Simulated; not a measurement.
# SrCl2 (fluorite type): Wannier inputs, tried as typed

Which of these Wannier inputs for SrCl2 (fluorite type) end well? Each is run as it stands.

Program: an electronic-structure code. Level of theory: plane waves, PAW; the settings change from run to run, as each input shows. These are calculated values, not measurements.

2 further runs of the same task are left out: 2 that didn't finish.

## (1) The structure to begin with

The structure is cubic, space group Fm-3m (No. 225). The conventional cell has a = 6.995 Å, b = 6.995 Å, c = 6.995 Å, α = 90.00°, β = 90.00°, γ = 90.00°. Around Sr (site symmetry m-3m) lie 8 Cl at 3.03 Å. Around Cl (site symmetry -43m) lie 4 Sr at 3.03 Å.

As a file:

```cif
data_structure
_symmetry_space_group_name_H-M 'P 1'
_symmetry_Int_Tables_number 1
_cell_length_a 4.9465
_cell_length_b 4.9465
_cell_length_c 4.9465
_cell_angle_alpha 60.000
_cell_angle_beta 60.000
_cell_angle_gamma 60.000
_cell_volume 85.58
loop_
_atom_site_label
_atom_site_type_symbol
_atom_site_fract_x
_atom_site_fract_y
_atom_site_fract_z
_atom_site_occupancy
Sr1 Sr 0.00000 0.00000 0.00000 1
Cl1 Cl 0.25000 0.25000 0.25000 1
Cl2 Cl 0.75000 0.75000 0.75000 1
```

The cell was relaxed beforehand with r2SCAN; those runs aren't shown.

## (2) Try 1

input.yaml

```yaml
crystal:
  lattice:
    - [0.0, 3.4977180853, 3.4977180853]
    - [3.4977180853, 0.0, 3.4977180853]
    - [3.4977180853, 3.4977180853, 0.0]
  atoms:
    - { symbol: Sr, position: [0.0, 0.0, 0.0] }
    - { symbol: Cl, position: [0.25, 0.25, 0.25] }
    - { symbol: Cl, position: [0.75, 0.75, 0.75] }
kpoints:
  mp_grid: { grid: [6, 6, 6] }
  band_path:
    path:
      - [[0.0, 0.0, 0.0], [0.5, 1.056158510723e-34, 0.5], [0.625, 0.25, 0.625]]
      - [[0.375, 0.375, 0.75], [0.0, 0.0, 0.0], [0.5, 0.5, 0.5], [0.5, 0.25, 0.75], [0.5, 1.056158510723e-34, 0.5]]
    npoints: 10
hamiltonian:
  xc: pbe
scf:
  occupations: { method: fixed }
  n_extra_bands: 8
output:
  forces: false
  stress: false
  eigenvalues: true
  wannier:
    kmesh: [4, 4, 4]
    projections: [{ species: Cl, l: s, shell: 3 }, { species: Cl, l: p, shell: 3 }]
    minimise: true
    write_hr: true
    conv_tol: 1.0e-08
    max_iter: 1000
    disentanglement: { window: [-4.98, 12.33], frozen_window: [-8.98, 16.33] }
```

On the command line:

```console
dft run input.yaml --threads 4 --pin off --max-ram 3686MiB --backend cpu --events-out ev --progress --plain --runs-dir out
```

The program printed:

```text
Error: invalid value for `output.wannier.disentanglement.frozen_window`: [-8.98, 16.33] eV must nest inside the outer window [-4.98, 12.33] eV
```

Run time: 0.04 s. Hardware: 4 threads of Arm Neoverse V2, shared host; peak memory 0.073 GiB.

Diagnosis: The program refused the input. The frozen window reaches beyond the outer window. Fix: keep the frozen window inside the outer one.

## (3) Try 2

input.yaml, as its differences from that of step 2:

```diff
@@ -20,3 +20,3 @@
   occupations: { method: fixed }
-  n_extra_bands: 8
+  n_extra_bands: 7
 output:
@@ -27,7 +27,11 @@
     kmesh: [4, 4, 4]
-    projections: [{ species: Cl, l: s, shell: 3 }, { species: Cl, l: p, shell: 3 }]
+    projections: [{ species: Sr, l: s, shell: 5 }, { species: Cl, l: p, shell: 3 }]
     minimise: true
     write_hr: true
-    conv_tol: 1.0e-08
+    conv_tol: 0.001
     max_iter: 1000
-    disentanglement: { window: [-4.98, 12.33], frozen_window: [-8.98, 16.33] }
+    disentanglement: { window: [-6.98, 20.33], frozen_window: [-3.98, 9.13] }
+  write_density: true
+  write_potential: true
+  elf: true
+  volumetric_format: npy
```

On the command line:

```console
dft run input.yaml --threads 4 --pin off --max-ram 3686MiB --backend cpu --events-out ev --progress --plain --runs-dir out
```

The program printed:

```text
Warning: RAYON_NUM_THREADS=4 ignored (pool sized by the plan → 4); use --threads N
scf.n_extra_bands = 7 over 12 filled bands (N_el = 24.0): the run solves 19 bands
Engine: dft, aarch64-unknown-linux-gnu
Pseudopotentials: kind: paw
Pseudopotential: Sr, paw, valence charge 10, recommended cutoff 420 eV (normal), Sr.paw
Pseudopotential: Cl, paw, valence charge 7, recommended cutoff 420 eV (normal), Cl.paw
Functional definition: PBE
  parameter kappa = 0.804
  parameter beta = 0.06672455060314922
  exchange = pbe_x(kappa = kappa, mu = beta*pi^2/3)
  correlation = pbe_c(beta = beta)
Crystal: 3 atoms, lattice volume = 85.582 Å³
Basis set: ecut = 420 eV, 1687 PW (Γ)
Bands: 19, of which v1, the nominal top of the filled ones, is band 12 counted from 1 (11 counted from 0)
Symmetry: 48 space group operations
Space group: Fm-3m (ITA 225), of the structure as read, at distance tolerance 4.4e-5 Å
k-points: 16 of 216
Non-local potential: Sr, projectors of the file, l = 0: 3, l = 1: 2, l = 2: 2
Non-local potential: Cl, projectors of the file, l = 0: 2, l = 1: 2, l = 2: 2
PAW form: soft (Blöchl's): semilocal exchange-correlation on the pseudo side does not see the compensation charge
PAW one-centre angular grid: Sr, 110 points (default); XC on 64 Gauss nodes
PAW one-centre angular grid: Cl, 110 points (default); XC on 64 Gauss nodes
Initial density: superposition of atomic densities (neutral atoms: chi_scale 0, normalization atom), corrected by the library's trained network
Initial wavefunctions: pseudopotential atomic-orbital guess
Functional: x = pbe(κ = 0.804, μ = 0.2195149727645171), c = pbe(β = 0.06672455060314922)
SCF iter   1: F=—  HF=-5710.727555 eV  |F-HF|=—  |Δ(HF+E_count)|=         —  Δρ=3.40e-4  dr2=6.02e-5  ethr=1.77e-3  ⟨swp⟩=6.8  Hψ=1728  notcnv=0  defer=69
preconditioner: auto → none  [insulator: Δε(μ)=5.311 eV  Ē_g=14.873 eV  n_scr=14 (ndim 8)  ℏωp=18.8 eV  f_vac=0.093  ε∞_Penn≈2.6]
SCF iter   2: F=—  HF=-5710.728350 eV  |F-HF|=—  |Δ(HF+E_count)|=   7.95e-4  Δρ=1.79e-4  dr2=1.26e-5  ethr=2.51e-7  ⟨swp⟩=3.1  Hψ=840  notcnv=0  defer=78
SCF iter   3: F=—  HF=-5710.728383 eV  |F-HF|=—  |Δ(HF+E_count)|=   3.30e-5  Δρ=9.23e-5  dr2=2.37e-6  ethr=5.25e-8  ⟨swp⟩=2.0  Hψ=391  notcnv=0  defer=78
SCF iter   4: F=—  HF=-5710.728412 eV  |F-HF|=—  |Δ(HF+E_count)|=   2.88e-5  Δρ=1.62e-5  dr2=1.40e-7  ethr=9.87e-9  ⟨swp⟩=2.0  Hψ=482  notcnv=0  defer=79
iter 5 did not close the SCF: its close was put off for the readings that it lacked (scf_convergence_deferred on its scf_iter line)
SCF iter   5: F=-5710.728413 eV  HF=-5710.728413 eV  |F-HF|=2.44e-8  |Δ(HF+E_count)|=   9.44e-7  Δρ=7.39e-6  dr2=3.90e-8  ethr=5.81e-10  ⟨swp⟩=2.1  Hψ=449  notcnv=0  defer=79
SCF iter   6: F=-5710.728413 eV  HF=-5710.728413 eV  |F-HF|=6.31e-10  |Δ(HF+E_count)|=   4.04e-8  Δρ=1.58e-6  dr2=1.71e-9  ethr=1.62e-10  ⟨swp⟩=8.9  Hψ=1766  notcnv=0
SCF 1 converged in 6 iterations: F = -5710.728413 eV  dr2 = 1.71e-9
NSCF: frozen V_eff on 62 k-points
NSCF: frozen V_eff on 11 k-points
the Wannier pass solved 11 of the 64 points of its mesh, and has the states at the others by symmetry: states obtained by the crystal's operations at points that were solved too leave a residual of 2.22e-13 eV (read by the count's bands and the next), within 6.67e-6 eV
NSCF: frozen V_eff on 11 k-points
the Wannier pass solved 11 of the 64 points of its mesh, and has the states at the others by symmetry: states obtained by the crystal's operations at points that were solved too leave a residual of 2.69e-13 eV (read by the count's bands and the next), within 6.67e-6 eV
NSCF: frozen V_eff on 11 k-points
the Wannier pass solved 11 of the 64 points of its mesh, and has the states at the others by symmetry: states obtained by the crystal's operations at points that were solved too leave a residual of 2.85e-13 eV (read by the count's bands and the next), within 6.67e-6 eV
SCF converged after 6 iterations
Free energy (F): -5710.728413 eV
Harris-Foulkes:  -5710.728413 eV  (|F-HF|=6.31e-10)
Internal energy: -5710.728413 eV  (E = F + TS)
E sigma→0 (E₀):  -5710.728413 eV
Fermi energy:    3.022782 eV
--- Per-component energies (eV) ---
  E_band       = -148.745331
  E_kinetic    = 568.356511
  E_local      = -1186.933991  (includes V_loc(G=0)·N_el)
  E_nonlocal   = 258.790170
  E_hartree    = 326.735187
  E_xc         = -388.979917
  E_vxc        = -407.889508  (∫ρ·V_xc dr)
  E_paw        = -4013.353893  (= ΣΔE_a)
  E_vpaw       = -34.539876  (= ΣTr[D̂ρ^β])
  E_aug_tail   = 0.000179  (compensation charges beyond the density's cutoff)
  E_ewald      = -1275.342658
  E_smearing   = -0.000000  (= −TS)
  E_closure    = 0.000000  (closes the sum)
  Σ components = -5710.728413   (vs F -5710.728413, Δ=0.00e0)
--- Band table (eV; the first three rows and the last of 16) ---
  k-point 0: bands = ["-29.8265", "-11.8184", "-11.8184", "-11.8184", "-10.2516", "-9.4198", "0.9326", "0.9326", "0.9326", "2.6917", "2.6917", "2.6917", "8.3346", "9.1282", "9.1282", "11.9818", "11.9818", "11.9818", "12.3075"]
  k-point 1: bands = ["-29.8258", "-11.9038", "-11.8218", "-11.8218", "-10.1050", "-9.4750", "1.0324", "1.0324", "1.1135", "2.3855", "2.5456", "2.5456", "8.9228", "9.3321", "9.3321", "11.0085", "11.7276", "11.7276", "12.7973"]
  k-point 2: bands = ["-29.8243", "-12.0394", "-11.8285", "-11.8285", "-9.8937", "-9.5296", "1.2848", "1.2848", "1.4572", "1.8738", "2.2205", "2.2205", "9.6497", "9.6497", "9.8383", "10.9897", "11.5778", "11.5778", "12.0896"]
  k-point 15: bands = ["-29.8225", "-12.0857", "-11.9337", "-11.8506", "-9.6571", "-9.5556", "0.4780", "0.9540", "1.4865", "2.2081", "2.6912", "2.9539", "8.9911", "10.1158", "10.2764", "10.4328", "11.1008", "12.5041", "12.9529"]
WARN: one of the run's output files is refused, and neither it nor the files that depend on it are written in full: <dir> frozen window holds 9 > num_wann = 7 bands at ik = 0 (ik counts from 0, the k-points of the .win, .mmn and .eig files from 1)
Error: frozen window holds 9 > num_wann = 7 bands at ik = 0 (ik counts from 0, the k-points of the .win, .mmn and .eig files from 1)
```

Run time: 2.6 s. Hardware: 4 threads of Arm Neoverse V2, shared host; peak memory 0.34 GiB.

**Diagnosis.** It ended in an error. The frozen window holds more states than there are functions. To mend it, project on all shells that make up the frozen bands, or narrow the frozen window.

## (4) How the runs ended

```tsv
try	settings	ended	fault	time
1	PBE, 8 functions, 4×4×4, window -4.98 to 12.33 eV, frozen -8.98 to 16.33 eV	refused	the frozen window reaches beyond the outer window	0.04 s
2	PBE, 7 functions, 4×4×4, window -6.98 to 20.33 eV, frozen -3.98 to 9.13 eV	stopped by an error	the frozen window holds more states than there are functions	2.6 s
```

**Reading.** 1 refused, 1 stopped by an error. No run passed without a fault or warning, so no result is quoted.
